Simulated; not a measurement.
# Ru: a trial structure relaxed, part 2 of 2

Where does Ru go from the start given, alpha-boron type (R-3m, No. 166)?

DFT r2SCAN, scalar-relativistic, plane waves, PAW.

## (4) Relaxing cell and atoms

Contents of input.yaml:

```yaml
crystal:
  lattice:
    - [3.3126361433, 1.9125513691, 5.8215199304]
    - [-3.3126361433, 1.9125513691, 5.8215199304]
    - [0.0, -3.8251027381, 5.8215199304]
  atoms:
    - { symbol: Ru, position: [0.0181695585, 0.6362784896, 0.0181695585] }
    - { symbol: Ru, position: [0.0181695585, 0.0181695585, 0.6362784896] }
    - { symbol: Ru, position: [0.6362784896, 0.0181695585, 0.0181695585] }
    - { symbol: Ru, position: [0.9818304415, 0.3637215104, 0.9818304415] }
    - { symbol: Ru, position: [0.3637215104, 0.9818304415, 0.9818304415] }
    - { symbol: Ru, position: [0.9818304415, 0.9818304415, 0.3637215104] }
    - { symbol: Ru, position: [0.2330915079, 0.6090536571, 0.2330915079] }
    - { symbol: Ru, position: [0.2330915079, 0.2330915079, 0.6090536571] }
    - { symbol: Ru, position: [0.6090536571, 0.2330915079, 0.2330915079] }
    - { symbol: Ru, position: [0.7669084921, 0.3909463429, 0.7669084921] }
    - { symbol: Ru, position: [0.3909463429, 0.7669084921, 0.7669084921] }
    - { symbol: Ru, position: [0.7669084921, 0.7669084921, 0.3909463429] }
basis:
  ecutwfc: 500
kpoints:
  mp_grid: { grid: [9, 9, 9] }
hamiltonian:
  xc: r2scan
scf:
  occupations: { method: gaussian, width: 0.1 }
output:
  forces: true
  stress: true
  eigenvalues: true
relax:
  adjacent_minimum: "off"
  f_tol: 0.01
  max_steps: 80
  cell: { stress_tol: 0.05 }
```

What it wrote:

```text
Warning: RAYON_NUM_THREADS=4 ignored (pool sized by the plan → 4); use --threads N
[... 9 set-up lines as earlier in the session ...]
Crystal: 12 atoms, lattice volume = 221.296 Å³
Basis set: ecut = 500 eV, 5607 PW (Γ), exchange–correlation on 216×216×216 points (64 copies of the dense FFT grid, shifted against one another)
Bands: 116, of which v1, the nominal top of the filled ones, is band 96 counted from 1 (95 counted from 0)
[... 1 set-up line as earlier in the session ...]
Space group: R-3m (ITA 166), of the structure as read, at distance tolerance 6.0e-5 Å
k-points: 85 of 729
[... 7 set-up lines as earlier in the session ...]
SCF iter   1: F=—  HF=-70676.905623 eV  |F-HF|=—  |Δ(HF+E_count)|=         —  Δρ=1.64e-2  dr2=1.82e-1  dr2_τ=1.19e-1  ethr=1.77e-3  ⟨swp⟩=5.9  Hψ=33717  notcnv=0
preconditioner: auto → LDOS  [metal: Δε(μ)=0.001 eV  Ē_g=4.753 eV  σ=0.100 eV  W_gap=0.01  n_scr=64 (ndim 8)  ℏωp=24.5 eV  f_vac=0.053  D(μ)=12.58/eV (n_scr^D=118)  β→1.0]
SCF iter   2: F=—  HF=-70677.037972 eV  |F-HF|=—  |Δ(HF+E_count)|=   1.32e-1  Δρ=5.65e-3  dr2=6.82e-2  dr2_τ=5.91e-3  ethr=9.49e-5  ⟨swp⟩=2.0  Hψ=19667  notcnv=0  defer=874
SCF iter   3: F=—  HF=-70677.026175 eV  |F-HF|=—  |Δ(HF+E_count)|=   1.18e-2  Δρ=2.21e-3  dr2=1.78e-2  dr2_τ=1.52e-3  ethr=3.55e-5  ⟨swp⟩=2.0  Hψ=16456  notcnv=0  defer=874
SCF iter   4: F=—  HF=-70677.023316 eV  |F-HF|=—  |Δ(HF+E_count)|=   2.86e-3  Δρ=8.06e-4  dr2=1.13e-3  dr2_τ=1.42e-4  ethr=9.29e-6  ⟨swp⟩=2.0  Hψ=13659  notcnv=0  defer=874
SCF iter   5: F=—  HF=-70677.023286 eV  |F-HF|=—  |Δ(HF+E_count)|=   3.02e-5  Δρ=1.95e-4  dr2=5.29e-5  dr2_τ=6.56e-6  ethr=5.89e-7  ⟨swp⟩=2.0  Hψ=13440  notcnv=0  defer=874
SCF iter   6: F=—  HF=-70677.022904 eV  |F-HF|=—  |Δ(HF+E_count)|=   3.81e-4  Δρ=6.71e-5  dr2=1.36e-5  dr2_τ=1.05e-6  ethr=2.75e-8  ⟨swp⟩=2.0  Hψ=17471  notcnv=0  defer=856
SCF iter   7: F=—  HF=-70677.022905 eV  |F-HF|=—  |Δ(HF+E_count)|=   9.79e-7  Δρ=1.54e-5  dr2=5.21e-7  dr2_τ=6.57e-8  ethr=7.07e-9  ⟨swp⟩=2.0  Hψ=13120  notcnv=0  defer=855
SCF iter   8: F=-70677.022905 eV  HF=-70677.022905 eV  |F-HF|=1.19e-8  |Δ(HF+E_count)|=   2.48e-7  Δρ=4.29e-6  dr2=3.17e-8  dr2_τ=4.18e-9  ethr=5.21e-11  ⟨swp⟩=10.0  Hψ=43163  notcnv=0
SCF 1 converged in 8 iterations: F = -70677.022905 eV  dr2 = 3.17e-8
relax step   1: F+E_penalty+E_count = -70677.02290533 eV  Δ(F+E_penalty+E_count) = +0.000e0 eV  max|allowed force component| = 4.816e-2 eV/Å  Δτ_max = 0.0000 Å  P = +0.055 GPa  Ω = 221.296 Å³  (8 SCF iters, dr2 threshold 1.00e-7 eV, accepted)
Crystal: 12 atoms, lattice volume = 221.372 Å³
Initial density: handed on by an earlier stage of this run
Initial wavefunctions: those handed on with the density
iter 1 solved again at ethr=8.05e-8 eV; its pass at ethr=3.10e-3 eV (dr2=1.55e-4 eV) is discarded
SCF iter   1: F=—  HF=-70677.021272 eV  |F-HF|=—  |Δ(HF+E_count)|=         —  Δρ=3.33e-4  dr2=1.53e-4  dr2_τ=4.60e-3  ethr=8.05e-8  ⟨swp⟩=2.0  Hψ=33500  notcnv=0
preconditioner: auto → LDOS  [metal: Δε(μ)=0.003 eV  Ē_g=4.747 eV  σ=0.100 eV  W_gap=0.02  n_scr=64 (ndim 8)  ℏωp=24.5 eV  f_vac=0.050  D(μ)=12.75/eV (n_scr^D=118)  β→1.0]
SCF iter   2: F=—  HF=-70677.023455 eV  |F-HF|=—  |Δ(HF+E_count)|=   2.18e-3  Δρ=2.48e-4  dr2=9.00e-5  dr2_τ=6.07e-6  ethr=7.95e-8  ⟨swp⟩=2.0  Hψ=18109  notcnv=0
SCF iter   3: F=—  HF=-70677.023436 eV  |F-HF|=—  |Δ(HF+E_count)|=   1.92e-5  Δρ=8.23e-5  dr2=1.10e-5  dr2_τ=7.62e-7  ethr=4.69e-8  ⟨swp⟩=2.0  Hψ=13931  notcnv=0
SCF iter   4: F=—  HF=-70677.023437 eV  |F-HF|=—  |Δ(HF+E_count)|=   1.21e-6  Δρ=3.48e-5  dr2=5.43e-6  dr2_τ=4.10e-7  ethr=5.72e-9  ⟨swp⟩=2.7  Hψ=19133  notcnv=0
SCF iter   5: F=—  HF=-70677.023436 eV  |F-HF|=—  |Δ(HF+E_count)|=   9.11e-7  Δρ=1.35e-5  dr2=1.84e-7  dr2_τ=2.50e-8  ethr=2.83e-9  ⟨swp⟩=2.0  Hψ=13963  notcnv=0
SCF iter   6: F=-70677.023436 eV  HF=-70677.023436 eV  |F-HF|=1.89e-9  |Δ(HF+E_count)|=   1.89e-9  Δρ=2.54e-6  dr2=1.16e-8  dr2_τ=7.26e-10  ethr=8.07e-11  ⟨swp⟩=4.1  Hψ=34895  notcnv=0
SCF 2 converged in 6 iterations: F = -70677.023436 eV  dr2 = 1.16e-8
relax step   2: F+E_penalty+E_count = -70677.02343581 eV  Δ(F+E_penalty+E_count) = -5.305e-4 eV  max|allowed force component| = 1.032e-2 eV/Å  Δτ_max = 0.0018 Å  P = -0.014 GPa  Ω = 221.372 Å³  energy of the carried Pulay correction = -3.946e-5 eV  (6 SCF iters, dr2 threshold 1.55e-7 eV, accepted)
Crystal: 12 atoms, lattice volume = 221.348 Å³
iter 1 solved again at ethr=4.40e-9 eV; its pass at ethr=3.10e-3 eV (dr2=8.45e-6 eV) is discarded
SCF iter   1: F=—  HF=-70677.023349 eV  |F-HF|=—  |Δ(HF+E_count)|=         —  Δρ=7.36e-5  dr2=9.48e-6  dr2_τ=2.21e-4  ethr=4.40e-9  ⟨swp⟩=3.0  Hψ=41602  notcnv=0
preconditioner: auto → LDOS  [metal: Δε(μ)=0.003 eV  Ē_g=4.748 eV  σ=0.100 eV  W_gap=0.01  n_scr=64 (ndim 8)  ℏωp=24.5 eV  f_vac=0.050  D(μ)=12.73/eV (n_scr^D=118)  β→1.0]
SCF iter   2: F=—  HF=-70677.023468 eV  |F-HF|=—  |Δ(HF+E_count)|=   1.20e-4  Δρ=6.60e-5  dr2=9.96e-6  dr2_τ=5.66e-7  ethr=4.40e-9  ⟨swp⟩=2.5  Hψ=18162  notcnv=0
SCF iter   3: F=—  HF=-70677.023466 eV  |F-HF|=—  |Δ(HF+E_count)|=   2.02e-6  Δρ=2.21e-5  dr2=6.72e-7  dr2_τ=6.86e-8  ethr=4.40e-9  ⟨swp⟩=2.0  Hψ=13959  notcnv=0
SCF iter   4: F=—  HF=-70677.023466 eV  |F-HF|=—  |Δ(HF+E_count)|=   1.35e-7  Δρ=8.48e-6  dr2=2.84e-7  dr2_τ=1.99e-8  ethr=3.50e-10  ⟨swp⟩=2.7  Hψ=19859  notcnv=0
SCF iter   5: F=—  HF=-70677.023466 eV  |F-HF|=—  |Δ(HF+E_count)|=   3.13e-8  Δρ=3.05e-6  dr2=1.25e-8  dr2_τ=8.28e-10  ethr=1.48e-10  ⟨swp⟩=2.0  Hψ=13970  notcnv=0
SCF iter   6: F=-70677.023466 eV  HF=-70677.023466 eV  |F-HF|=1.31e-10  |Δ(HF+E_count)|=   1.43e-9  Δρ=5.82e-7  dr2=6.48e-10  dr2_τ=7.57e-11  ethr=3.47e-12  ⟨swp⟩=4.9  Hψ=35301  notcnv=0
SCF 3 converged in 6 iterations: F = -70677.023466 eV  dr2 = 6.48e-10
relax step   3: F+E_penalty+E_count = -70677.02346647 eV  Δ(F+E_penalty+E_count) = -3.066e-5 eV  max|allowed force component| = 1.012e-3 eV/Å  Δτ_max = 0.0005 Å  P = +0.016 GPa  Ω = 221.348 Å³  energy of the carried Pulay correction = -2.716e-5 eV  (6 SCF iters, dr2 threshold 6.66e-9 eV, accepted)
Initial wavefunctions: pseudopotential atomic-orbital guess (no wavefunctions were taken with the density)
iter 1 solved again at ethr=1.96e-7 eV; its pass at ethr=3.10e-3 eV (dr2=3.75e-4 eV) is discarded
SCF iter   1: F=—  HF=-70677.023933 eV  |F-HF|=—  |Δ(HF+E_count)|=         —  Δρ=1.92e-5  dr2=2.28e-8  dr2_τ=3.87e-9  ethr=1.96e-7  ⟨swp⟩=4.0  Hψ=62236  notcnv=0
eigensolver tolerance schedule: the retry pair's looser diagonalisation over-reported the residual by 16466.82 of it (diagonalisation noise at an unbounded share of the residual, at the tolerance the schedule requests for it); recorded, not acted on — ethr = c·dr2/N_el stays at c = 1.0e-1
preconditioner: auto → LDOS  [metal: Δε(μ)=0.003 eV  Ē_g=4.748 eV  σ=0.100 eV  W_gap=0.02  n_scr=64 (ndim 8)  ℏωp=24.5 eV  f_vac=0.050  D(μ)=12.72/eV (n_scr^D=118)  β→1.0]
SCF iter   2: F=—  HF=-70677.023494 eV  |F-HF|=—  |Δ(HF+E_count)|=   4.39e-4  Δρ=2.43e-6  dr2=1.59e-8  dr2_τ=2.26e-9  ethr=1.19e-11  ⟨swp⟩=4.0  Hψ=26055  notcnv=0
SCF iter   3: F=—  HF=-70677.023494 eV  |F-HF|=—  |Δ(HF+E_count)|=   1.65e-8  Δρ=9.93e-7  dr2=5.16e-10  dr2_τ=6.29e-10  ethr=8.31e-12  ⟨swp⟩=2.0  Hψ=13962  notcnv=0
SCF iter   4: F=—  HF=-70677.023494 eV  |F-HF|=—  |Δ(HF+E_count)|=   1.29e-8  Δρ=2.54e-7  dr2=2.26e-10  dr2_τ=1.89e-11  ethr=1.00e-12  ⟨swp⟩=6.1  Hψ=42131  notcnv=0
SCF iter   5: F=-70677.023494 eV  HF=-70677.023494 eV  |F-HF|=1.46e-11  |Δ(HF+E_count)|=  1.46e-10  Δρ=1.12e-7  dr2=5.21e-11  dr2_τ=3.99e-12  ethr=1.00e-12  ⟨swp⟩=5.0  Hψ=31870  notcnv=0
SCF 4 converged in 5 iterations: F = -70677.023494 eV  dr2 = 5.21e-11
relax step   4: F+E_penalty+E_count = -70677.02349438 eV  Δ(F+E_penalty+E_count) = -2.791e-5 eV  max|allowed force component| = 1.018e-3 eV/Å  Δτ_max = 0.0000 Å  P = +0.016 GPa  Ω = 221.348 Å³  stress off target by 2.05e-2 GPa  SCF on the basis re-selected at this cell (its energy is not comparable with the rows above)  (5 SCF iters)
basis re-selected at this cell: Δ(F+E_penalty+E_count) = -2.791e-5 eV, ΔP = +0.000 GPa vs the last step (what re-selecting the basis moved, of the pressure what is left beyond the Pulay correction that the steps carried, after the strain that the cell walked since its last selection, with what the two solves' SCF thresholds leave and, on support functions, any second-order correction that the steps lacked; it is no measure of the basis error at this ecutwfc). This SCF's stress stands 2.05e-2 GPa from its target on what of the cell is left free (relax.cell.stress_tol is 5.00e-2 GPa) and its largest allowed force component is 1.02e-3 eV/Å (relax.f_tol is 1.00e-2 eV/Å): within both
SCF converged after 5 iterations
Free energy (F): -70677.023494 eV
Harris-Foulkes:  -70677.023494 eV  (|F-HF|=1.46e-11)
Internal energy: -70676.959873 eV  (E = F + TS)
E sigma→0 (E₀):  -70676.991684 eV
Entropy (-TS):   -0.063622 eV (-5.302 meV/atom)
Fermi energy:    15.969034 eV
--- Per-component energies (eV) ---
  E_band       = -2218.468535
  E_kinetic    = 6177.390646
  E_local      = -23603.384725  (includes V_loc(G=0)·N_el)
  E_nonlocal   = 4133.708652
  E_hartree    = 8394.874467
  E_xc         = -2198.768506
  E_vxc        = -3184.566133  (∫ρ·V_xc dr)
  E_paw        = -41756.097066  (= ΣΔE_a)
  E_vpaw       = -2756.119509  (= ΣTr[D̂ρ^β])
  E_aug_tail   = 0.001074  (compensation charges beyond the density's cutoff)
  E_vtau       = 224.752974  (kinetic-family band-sum trace: ∫τ·v_τ [+ j·A + Jᵃ·Aᵃ] dr)
  E_ewald      = -21820.952946
  E_core_change = -3.731467  (= ΣΔE_core)
  E_smearing   = -0.063622  (= −TS)
  E_closure    = -0.000000  (closes the sum)
  Σ components = -70677.023494   (vs F -70677.023494, Δ=0.00e0)
--- Forces (eV/Å), atoms counted from 1 ---
  atom   1  Ru     0.00080422    -0.00046432    -0.00101759
  atom   2  Ru    -0.00000000     0.00092864    -0.00101759
  atom   3  Ru    -0.00080422    -0.00046432    -0.00101759
  atom   4  Ru    -0.00080422     0.00046432     0.00101759
  atom   5  Ru     0.00080422     0.00046432     0.00101759
  atom   6  Ru    -0.00000000    -0.00092864     0.00101759
  atom   7  Ru     0.00052583    -0.00030359     0.00037479
  atom   8  Ru     0.00000000     0.00060718     0.00037479
  atom   9  Ru    -0.00052583    -0.00030359     0.00037479
  atom  10  Ru    -0.00052583     0.00030359    -0.00037479
  atom  11  Ru     0.00052583     0.00030359    -0.00037479
  atom  12  Ru     0.00000000    -0.00060718    -0.00037479
  max |Σ_I F_I| component: 4.82e-18 eV/Å
--- Stress (GPa, compression-positive) ---
        0.020502       0.000000       0.000000
        0.000000       0.020502      -0.000000
        0.000000      -0.000000       0.008406
  P = ⅓ Tr σ = 0.0165 GPa (0.165 kbar)
--- Band table (eV; the first three rows and the last of 85) ---
  k-point 0: bands = ["-59.3351", "-59.1972", "-59.1972", "-59.1013", "-59.0446", "-59.0314", "-59.0314", "-58.9933", "-58.9374", "-58.9374", "-58.8809", "-58.8809", "-29.5987", "-29.3666", "-29.3666", "-28.9209", "-28.7781", "-28.7642", "-28.6702", "-28.6702", "-28.6612", "-28.6612", "-28.5484", "-28.5484", "-28.5209", "-28.4718", "-28.4376", "-28.4376", "-28.2945", "-28.1562", "-28.1562", "-28.1411", "-28.0891", "-28.0891", "-28.0250", "-28.0078", "-27.9627", "-27.9627", "-27.9526", "-27.9526", "-27.7896", "-27.7896", "-27.6910", "-27.6910", "-27.6685", "-27.6240", "-27.6240", "-27.6132", "8.9822", "9.8694", "10.5320", "11.0239", "11.0239", "11.0572", "11.0572", "11.1607", "11.2743", "11.3769", "11.3769", "11.5749", "11.5749", "11.6259", "11.6775", "11.8496", "11.8496", "12.0879", "12.1297", "12.1297", "12.4588", "12.5455", "12.5455", "12.6973", "12.8289", "12.8462", "13.1472", "13.1472", "13.2159", "13.2159", "13.5557", "14.0873", "14.0873", "14.1198", "14.2540", "14.2585", "14.2585", "14.3596", "14.4124", "14.4124", "15.1016", "15.1016", "15.2157", "15.2157", "15.5233", "15.5233", "15.8642", "16.0036", "16.0036", "16.4428", "16.4428", "17.0129", "17.1261", "17.1261", "17.3175", "17.4893", "17.6154", "17.7593", "17.7717", "17.9185", "17.9185", "18.2358", "18.2358", "18.8379", "18.8379", "18.8459", "18.8459", "19.1421"]
  k-point 1: bands = ["-59.3319", "-59.2024", "-59.1972", "-59.1028", "-59.0424", "-59.0315", "-59.0299", "-58.9963", "-58.9373", "-58.9317", "-58.8838", "-58.8809", "-29.5909", "-29.3713", "-29.3661", "-28.9296", "-28.7976", "-28.7606", "-28.6852", "-28.6796", "-28.6636", "-28.6612", "-28.5518", "-28.5356", "-28.5062", "-28.4970", "-28.4256", "-28.3811", "-28.2968", "-28.1627", "-28.1525", "-28.1354", "-28.1067", "-28.0856", "-28.0316", "-28.0061", "-27.9651", "-27.9556", "-27.9531", "-27.9305", "-27.7997", "-27.7877", "-27.7035", "-27.6932", "-27.6628", "-27.6395", "-27.6241", "-27.6078", "9.0471", "9.9343", "10.5553", "10.9635", "10.9670", "11.0351", "11.0944", "11.1490", "11.2253", "11.3320", "11.4424", "11.5600", "11.5985", "11.6604", "11.7261", "11.8388", "11.9030", "12.0032", "12.1670", "12.1757", "12.4148", "12.5155", "12.6047", "12.6981", "12.7256", "12.8593", "13.0139", "13.1622", "13.3089", "13.3163", "13.5216", "13.9103", "14.0162", "14.1604", "14.1920", "14.2130", "14.3477", "14.3780", "14.4661", "14.4704", "14.9753", "15.0966", "15.1855", "15.2877", "15.5179", "15.5299", "15.8100", "16.0428", "16.0840", "16.3745", "16.4110", "17.0321", "17.0392", "17.1774", "17.2052", "17.4271", "17.4725", "17.6263", "17.7113", "17.8742", "17.9048", "18.1963", "18.2915", "18.4708", "18.5703", "18.8976", "19.1610", "19.2496"]
  k-point 2: bands = ["-59.3230", "-59.2160", "-59.1972", "-59.1054", "-59.0462", "-59.0317", "-59.0220", "-58.9960", "-58.9371", "-58.9206", "-58.8920", "-58.8809", "-29.5684", "-29.3863", "-29.3649", "-28.9468", "-28.8428", "-28.7516", "-28.7150", "-28.7080", "-28.6581", "-28.6393", "-28.5955", "-28.5584", "-28.4853", "-28.4123", "-28.3983", "-28.3274", "-28.2966", "-28.1817", "-28.1615", "-28.1217", "-28.1163", "-28.0784", "-28.0296", "-28.0105", "-27.9613", "-27.9589", "-27.9393", "-27.8961", "-27.8260", "-27.7837", "-27.7284", "-27.6991", "-27.6720", "-27.6558", "-27.6245", "-27.6042", "9.2346", "10.1191", "10.5998", "10.8600", "10.8787", "10.9609", "11.1161", "11.1644", "11.1893", "11.2102", "11.5450", "11.5637", "11.5809", "11.7332", "11.8240", "11.8345", "11.8620", "12.0469", "12.2013", "12.2656", "12.3546", "12.4179", "12.4926", "12.5910", "12.7111", "12.8639", "13.0120", "13.2194", "13.4111", "13.4342", "13.4735", "13.6609", "13.8223", "14.1490", "14.1861", "14.2408", "14.3105", "14.4088", "14.4975", "14.6335", "14.7838", "14.9851", "15.1203", "15.2423", "15.5186", "15.5197", "15.7511", "16.1233", "16.2454", "16.3222", "16.3344", "16.7681", "17.0458", "17.1029", "17.2173", "17.3204", "17.3346", "17.4607", "17.6066", "17.7566", "17.8016", "18.0969", "18.2056", "18.2518", "18.6307", "18.8047", "19.1346", "19.6155"]
  k-point 84: bands = ["-59.2929", "-59.2205", "-59.2143", "-59.1863", "-59.0264", "-58.9834", "-58.9808", "-58.9608", "-58.9381", "-58.9334", "-58.9173", "-58.9137", "-29.5362", "-29.3750", "-29.3687", "-29.0939", "-28.7746", "-28.7415", "-28.6609", "-28.6210", "-28.6195", "-28.6035", "-28.5998", "-28.5299", "-28.5299", "-28.4895", "-28.4774", "-28.4479", "-28.2790", "-28.2480", "-28.1919", "-28.1678", "-28.0429", "-28.0333", "-28.0144", "-27.9291", "-27.9285", "-27.8794", "-27.8791", "-27.8621", "-27.8224", "-27.8178", "-27.8089", "-27.7496", "-27.7299", "-27.6491", "-27.6008", "-27.5997", "9.7623", "10.3390", "10.4284", "10.6986", "10.8281", "10.8374", "10.8981", "10.9676", "11.0077", "11.1101", "11.1400", "11.3234", "11.3483", "11.4156", "11.9436", "12.1217", "12.1938", "12.2175", "12.3124", "12.4781", "12.5160", "12.5869", "12.5969", "12.6150", "12.7491", "12.7589", "13.0489", "13.2041", "13.3222", "13.5494", "13.6225", "13.8268", "13.9204", "13.9482", "14.0247", "14.0319", "14.1859", "14.2642", "14.7065", "14.7991", "14.9695", "14.9964", "15.1518", "15.4908", "15.6774", "15.7233", "15.8401", "15.8402", "15.9495", "16.0720", "16.2424", "16.5572", "16.7206", "16.7924", "17.1105", "17.2606", "17.2682", "17.5394", "17.5875", "17.6233", "17.7862", "17.8710", "17.9207", "18.3186", "18.7719", "19.2842", "19.5923", "19.8320"]
--- Relaxed structure (3 steps of the walk, 3 accepted, 1 SCFs on fresh bases) ---
  F+E_penalty+E_count = -70677.02349438 eV   max|allowed force component| = 1.018e-3 eV/Å   (the final SCF, on the basis selected at the relaxed cell)
  cell:  # Å, volume = 221.3482 Å³
    - [3.313233318934713, 1.9128961485916587, 5.8207818329293435]
    - [-3.313233318934713, 1.9128961485916587, 5.8207818329293435]
    - [1.2456462461100596e-34, -3.8257922971333236, 5.820781832945774]
  atoms:
    - { symbol: Ru, position: [0.01807823658127672, 0.636646214955505, 0.018078236581276746] }
    - { symbol: Ru, position: [0.018078236581276746, 0.018078236581276746, 0.636646214955505] }
    - { symbol: Ru, position: [0.636646214955505, 0.01807823658127672, 0.018078236581276746] }
    - { symbol: Ru, position: [0.9819217634187234, 0.3633537850444951, 0.9819217634187235] }
    - { symbol: Ru, position: [0.3633537850444951, 0.9819217634187234, 0.9819217634187235] }
    - { symbol: Ru, position: [0.9819217634187232, 0.9819217634187232, 0.36335378504449517] }
    - { symbol: Ru, position: [0.23324557451213954, 0.6087261173261824, 0.23324557451213965] }
    - { symbol: Ru, position: [0.23324557451213954, 0.23324557451213954, 0.6087261173261824] }
    - { symbol: Ru, position: [0.6087261173261824, 0.23324557451213954, 0.23324557451213965] }
    - { symbol: Ru, position: [0.7667544254878604, 0.3912738826738176, 0.7667544254878604] }
    - { symbol: Ru, position: [0.3912738826738176, 0.7667544254878604, 0.7667544254878604] }
    - { symbol: Ru, position: [0.7667544254878603, 0.7667544254878603, 0.3912738826738178] }
```

Wall time 4.2 min (4 threads of an Arm CPU, shared host); peak memory 2.8 GiB.

Relaxation path:

| step | E - E(step 1) (eV/cell) | largest force component (eV/Å) | pressure (GPa) | volume (Å³) |
| --- | --- | --- | --- | --- |
| 1 | 0.0000 | 0.0482 | 0.05 | 221.30 |
| 2 | -0.0005 | 0.0103 | -0.01 | 221.37 |
| 3 | -0.0006 | 0.0010 | 0.02 | 221.35 |
| 4 | -0.0006 | 0.0010 | 0.02 | 221.35 |

Step 1 is the start. Step 4 repeats the geometry before it on a plane-wave basis chosen anew for that cell, so its energy need not be comparable with the rows above.

Lengths and angles in the start's conventional setting:

|  | before | after | change |
| --- | --- | --- | --- |
| a (Å) | 6.625 | 6.626 | 0.0 % |
| b (Å) | 6.625 | 6.626 | 0.0 % |
| c (Å) | 17.465 | 17.462 | 0.0 % |
| volume (Å³/atom) | 18.44 | 18.45 | 0.0 % |
| shortest distance (Å) | 2.204 | 2.207 | +0.1 % |
| space group (0.01 Å) | R-3m | R-3m | same |

The run keeps the 12 symmetry operations of the start, so it could not have lowered the symmetry.

## (5) Results

What follows sums up all 2 parts. Changes of volume or cell count from the first structure of part 1.

```
           quantity                                                                        value
cell (conventional)  a = 6.626 Å, b = 6.626 Å, c = 17.462 Å, α = 90.00°, β = 90.00°, γ = 120.00°
        space group                                                               R-3m (No. 166)
             volume                                                                18.45 Å³/atom
    gap on the mesh                                                                 none (metal)
```

What this shows: The space group stayed R-3m, and from the first guess the volume went from 14.42 to 18.45 Å³/atom.
